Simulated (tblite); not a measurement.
# C5H8SeSi: the cost of one run

The runs use tblite 0.8.0 and PySCF 2.14.0, with density-fitted response routines of our own; the level of theory stands in each step. All values are computed, except where a source is named. Atoms count from 0, in the outputs and in this text.

### 1 The starting structure

15 atoms, charge 0, multiplicity 1; geometry from: force field or distance geometry start.

Bonds of the start (Å): C0–C1 1.22, C1–C2 1.46, C2–C3 1.49, C2–C4 1.53, C4–Si5 1.86, Si5–Se6 2.28, Se6–C2 1.93, C0–H7 1.06, C3–H8 1.12, C3–H9 1.13, C3–H10 1.13, C4–H11 1.12, C4–H12 1.09, Si5–H13 1.44, Si5–H14 1.47.

### 2 Relaxing the molecule with GFN2-xTB

The job: settings as JSON, then the geometry in Å.

```
{"job": {"kind": "relax", "xc": "GFN2-xTB", "basis": "xTB"}, "charge": 0, "multiplicity": 1}
C      2.727100    -0.972800    -0.855200
C      1.573800    -0.682700    -0.570400
C      0.209000    -0.360400    -0.179500
C     -0.295800    -1.074600     1.027000
C      0.034200     1.160400    -0.145600
Si    -1.825200     1.121700    -0.249900
Se    -0.952900    -0.376000    -1.723900
H      3.733100    -1.224500    -1.094100
H      0.269000    -2.037600     1.112300
H     -0.137700    -0.445600     1.951300
H     -1.403100    -1.232000     0.899300
H      0.451000     1.607000    -1.083400
H      0.457000     1.624400     0.749800
H     -2.375200     0.597000     0.978700
H     -2.468600     2.303800    -0.838400
```

The run is started by

```
$ OMP_NUM_THREADS=1 python probes_run.py task.json out
```

This one command runs all jobs of the session in turn.

Q: Estimate the wall time and peak memory of this first job on 1 thread of Intel Xeon at 2.50GHz, shared host.

About 1.8 s, with a peak of 0.18 GiB.
